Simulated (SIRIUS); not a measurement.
BIr:

```
B Ir
1.0
     2.73593    0.00000    0.00000
     0.00000    2.73593    0.00000
     0.00000    0.00000    2.73593
B Ir
1 1
Direct
  0.50000 0.50000 0.50000
  0.00000 0.00000 0.00000
```

The cell was built by a generator and needn't be a form met in nature.

Base run:

| Property | Result |
| --- | --- |
| Program | SIRIUS 7.10.0 |
| Functional | LDA |
| Potentials or basis | PseudoDojo 0.4.1 PBE standard (scalar relativistic) |
| Cutoff | 1054 eV |
| Density cutoff | 4214 eV |
| k mesh | 7 × 7 × 7 |
| Occupations | fermi-dirac, width 0.05 eV |
| Spin | no spin polarisation |

Its results: pressure -10.4 GPa.

Task: The run is repeated on the same cell with these changes: functional from LDA to PBEsol; libxc names from ["XC_LDA_X", "XC_LDA_C_PW"] to ["XC_GGA_X_PBE_SOL", "XC_GGA_C_PBE_SOL"]. What comes out?

Result: Pressure -7.4 GPa.

Caveats: the potentials were made for another functional, which shifts forces and pressure.

Wall-clock times with 2 atoms in the input: LDA band structure, 53 s; PBEsol band structure, 56 s. They ran on one thread of Arm Neoverse V1. Each time covers all that its run computed. The hosts were shared, so the times are rough.
